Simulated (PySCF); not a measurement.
# One shape, several levels: C8H8O (SMILES Oc1ccc(C=C)cc1)

Wanted: a comparison of 5 runs (BLYP/def2-SVP, PBE/def2-SVP, SVWN5/def2-SVP, TPSS/def2-SVP, revPBE/def2-SVP) of C8H8O. The job is set up through a Python script.

The results are computed with PySCF 2.14.0.

## Step 1: Starting point

C8H8O: 17 atoms, total charge 0, spin state singlet. As SMILES, `Oc1ccc(C=C)cc1`. Geometry: relaxed at PBE0-D4/def2-TZVP. This is one conformer, not always the lowest.

Some bond lengths: O1–C2 1.355 Å, C2–C3 1.392 Å, C3–C4 1.381 Å, C4–C5 1.396 Å, C5–C6 1.461 Å, C6–C7 1.331 Å, C5–C8 1.396 Å, C2–C9 1.388 Å, C8–C9 1.382 Å, O1–H10 0.961 Å, C3–H11 1.086 Å, C4–H12 1.084 Å, C6–H13 1.088 Å, C7–H14 1.084 Å, C7–H15 1.083 Å, C8–H16 1.085 Å. Some angles: O1–C2–C3 122.5°, O1–C2–C9 117.9°, C3–C2–C9 119.6°, C2–C3–C4 120.2°, C3–C4–C5 121.3°, C4–C5–C6 123.3°, C4–C5–C8 117.4°, C6–C5–C8 119.3°, C5–C6–C7 127.6°, C5–C8–C9 122.0°.

## Step 2: The energy at BLYP/def2-SVP (run 1)

The input, calc.py:

```python
from pyscf import gto, dft

mol = gto.M(
    atom=[
    ('O', (2.804890, -0.793520, 1.888500)),
    ('C', (1.685650, -0.477460, 1.193700)),
    ('C', (1.650930, -0.452120, -0.197940)),
    ('C', (0.483310, -0.123120, -0.857410)),
    ('C', (-0.682120, 0.189730, -0.156160)),
    ('C', (-1.940340, 0.543240, -0.808620)),
    ('C', (-2.182260, 0.624140, -2.114990)),
    ('C', (-0.621420, 0.157410, 1.238140)),
    ('C', (0.539340, -0.169810, 1.913030)),
    ('H', (3.518460, -0.983320, 1.273120)),
    ('H', (2.545830, -0.692150, -0.765140)),
    ('H', (0.482320, -0.110540, -1.941030)),
    ('H', (-2.757200, 0.760770, -0.123600)),
    ('H', (-1.424410, 0.423120, -2.864100)),
    ('H', (-3.163630, 0.898570, -2.480830)),
    ('H', (-1.513500, 0.396650, 1.807940)),
    ('H', (0.574140, -0.191570, 2.995380)),
],
    max_memory=1860,
    verbose=4,
    spin=0,
    basis='def2-svp',
)

calc0 = dft.RKS(mol, xc='blyp')
calc0.conv_tol = 1e-10
calc0.grids.level = 5
calc0.kernel()
if not calc0.converged:
    calc0 = calc0.newton().run(calc0.mo_coeff, calc0.mo_occ)

e_tot = calc0.e_tot
print('E(%s) = %.9f' % ('BLYP', e_tot))
```

Started as:

```bash
OMP_NUM_THREADS=1 python calc.py
```

What it wrote:

```text
PySCF version 2.14.0

[... 93 lines left out ...]
converged SCF energy = -384.428183620316
E(BLYP) = -384.428183620
```

Wall time 3.4 min (1 thread of Intel Xeon at 2.50GHz (Skylake/Cascade Lake), shared host); peak memory 1.3 GiB.

## Step 3: A single-point energy at PBE/def2-SVP (run 2)

The input, job.py:

```python
# Oc1ccc(C=C)cc1
from pyscf import gto, dft

mol = gto.M(
    atom='''
O        2.804890      -0.793520       1.888500
C        1.685650      -0.477460       1.193700
C        1.650930      -0.452120      -0.197940
C        0.483310      -0.123120      -0.857410
C       -0.682120       0.189730      -0.156160
C       -1.940340       0.543240      -0.808620
C       -2.182260       0.624140      -2.114990
C       -0.621420       0.157410       1.238140
C        0.539340      -0.169810       1.913030
H        3.518460      -0.983320       1.273120
H        2.545830      -0.692150      -0.765140
H        0.482320      -0.110540      -1.941030
H       -2.757200       0.760770      -0.123600
H       -1.424410       0.423120      -2.864100
H       -3.163630       0.898570      -2.480830
H       -1.513500       0.396650       1.807940
H        0.574140      -0.191570       2.995380
''',
    verbose=3,
    charge=0,
    spin=0,
    basis='def2-svp',
    max_memory=1860,
)

calc0 = dft.RKS(mol)
calc0.xc = 'pbe'
calc0.conv_tol = 1e-10
calc0.grids.level = 5
calc0.kernel()
if not calc0.converged:
    calc0 = calc0.newton().run(calc0.mo_coeff, calc0.mo_occ)

e_tot = calc0.e_tot
print(f'total energy: {e_tot:.8f} hartree')
```

Started as:

```bash
OMP_NUM_THREADS=1 python job.py
```

What it wrote:

```text
converged SCF energy = -384.108695524926
total energy: -384.10869552 hartree
```

It took 3.9 min on 1 thread of Intel Xeon at 2.50GHz (Skylake/Cascade Lake), shared host; peak memory 1.3 GiB.

## Step 4: A single-point energy at SVWN5/def2-SVP (run 3)

The input, start.xyz:

```xyz
17

O      2.804890    -0.793520     1.888500
C      1.685650    -0.477460     1.193700
C      1.650930    -0.452120    -0.197940
C      0.483310    -0.123120    -0.857410
C     -0.682120     0.189730    -0.156160
C     -1.940340     0.543240    -0.808620
C     -2.182260     0.624140    -2.114990
C     -0.621420     0.157410     1.238140
C      0.539340    -0.169810     1.913030
H      3.518460    -0.983320     1.273120
H      2.545830    -0.692150    -0.765140
H      0.482320    -0.110540    -1.941030
H     -2.757200     0.760770    -0.123600
H     -1.424410     0.423120    -2.864100
H     -3.163630     0.898570    -2.480830
H     -1.513500     0.396650     1.807940
H      0.574140    -0.191570     2.995380
```

The input, job.py:

```python
# Oc1ccc(C=C)cc1
from pyscf import gto, dft

mol = gto.Mole()
mol.atom = 'start.xyz'
mol.charge = 0
mol.max_memory = 1860
mol.basis = 'def2-svp'
mol.verbose = 4
mol.spin = 0
mol.build()

ks = dft.RKS(mol, xc='svwn')
ks.conv_tol = 1e-10
ks.grids.level = 5
ks.kernel()
if not ks.converged:
    ks = ks.newton().run(ks.mo_coeff, ks.mo_occ)

e_final = ks.e_tot
print('E(%s) = %.9f' % ('SVWN5', e_final))
```

Started as:

```bash
OMP_NUM_THREADS=1 python job.py
```

What it wrote:

```text
PySCF version 2.14.0

[... 95 lines left out ...]
converged SCF energy = -381.213867763113
E(SVWN5) = -381.213867763
```

It took 2.6 min on 1 thread of Intel Xeon at 2.50GHz (Skylake/Cascade Lake), shared host; peak memory 1.1 GiB.

Run 4 isn't shown in full; the table further down has it.

## Step 5: The energy at revPBE/def2-SVP (run 5)

The input, mol.xyz:

```xyz
17
C8H8O
O      2.804890    -0.793520     1.888500
C      1.685650    -0.477460     1.193700
C      1.650930    -0.452120    -0.197940
C      0.483310    -0.123120    -0.857410
C     -0.682120     0.189730    -0.156160
C     -1.940340     0.543240    -0.808620
C     -2.182260     0.624140    -2.114990
C     -0.621420     0.157410     1.238140
C      0.539340    -0.169810     1.913030
H      3.518460    -0.983320     1.273120
H      2.545830    -0.692150    -0.765140
H      0.482320    -0.110540    -1.941030
H     -2.757200     0.760770    -0.123600
H     -1.424410     0.423120    -2.864100
H     -3.163630     0.898570    -2.480830
H     -1.513500     0.396650     1.807940
H      0.574140    -0.191570     2.995380
```

The input, job.py:

```python
from pyscf import gto, dft

molecule = gto.Mole()
molecule.atom = 'mol.xyz'
molecule.spin = 0
molecule.basis = 'def2-svp'
molecule.verbose = 3
molecule.max_memory = 1860
molecule.build()

ks = dft.RKS(molecule, xc='revpbe')
ks.conv_tol = 1e-10
ks.grids.level = 5
ks.kernel()
if not ks.converged:
    ks = ks.newton().run(ks.mo_coeff, ks.mo_occ)

energy = ks.e_tot
print(f'total energy: {energy:.8f} hartree')
```

Started as:

```bash
OMP_NUM_THREADS=1 python job.py
```

What it wrote:

```text
converged SCF energy = -384.48384075331
total energy: -384.48384075 hartree
```

It took 3.4 min on 1 thread of Intel Xeon at 2.50GHz (Skylake/Cascade Lake), shared host; peak memory 1.3 GiB.

## Step 6: Overview of the runs

| run | level | energy (Eh) | dipole moment (D) | HOMO energy (eV) | LUMO energy (eV) | wall time |
| --- | --- | --- | --- | --- | --- | --- |
| 1 | BLYP/def2-SVP | -384.428184 | 1.51 | -4.82 | -1.30 | 3.4 min |
| 2 | PBE/def2-SVP | -384.108696 | 1.52 | -5.05 | -1.51 | 3.9 min |
| 3 | SVWN5/def2-SVP | -381.213868 | 1.55 | -5.23 | -1.73 | 2.6 min |
| 4 | TPSS/def2-SVP | -384.660283 | 1.48 | -5.03 | -1.36 | 5.3 min |
| 5 | revPBE/def2-SVP | -384.483841 | 1.52 | -4.99 | -1.44 | 3.4 min |

## Step 7: Outcome

| quantity | value |
| --- | --- |
| run 5: total energy | -384.48384 Eh |
| run 5: dipole moment | 1.52 D |
| run 5: HOMO energy | -4.99 eV |
| run 5: LUMO energy | -1.44 eV |
| run 5: HOMO–LUMO gap | 3.55 eV |

In words: The dipole moment (its size) runs from 1.48 D (TPSS/def2-SVP) to 1.55 D (SVWN5/def2-SVP). The HOMO–LUMO gap runs from 3.50 eV (SVWN5/def2-SVP) to 3.67 eV (TPSS/def2-SVP). Totals of different functionals can't be ranked against each other. All runs together took 19 min, the longest 5.3 min.
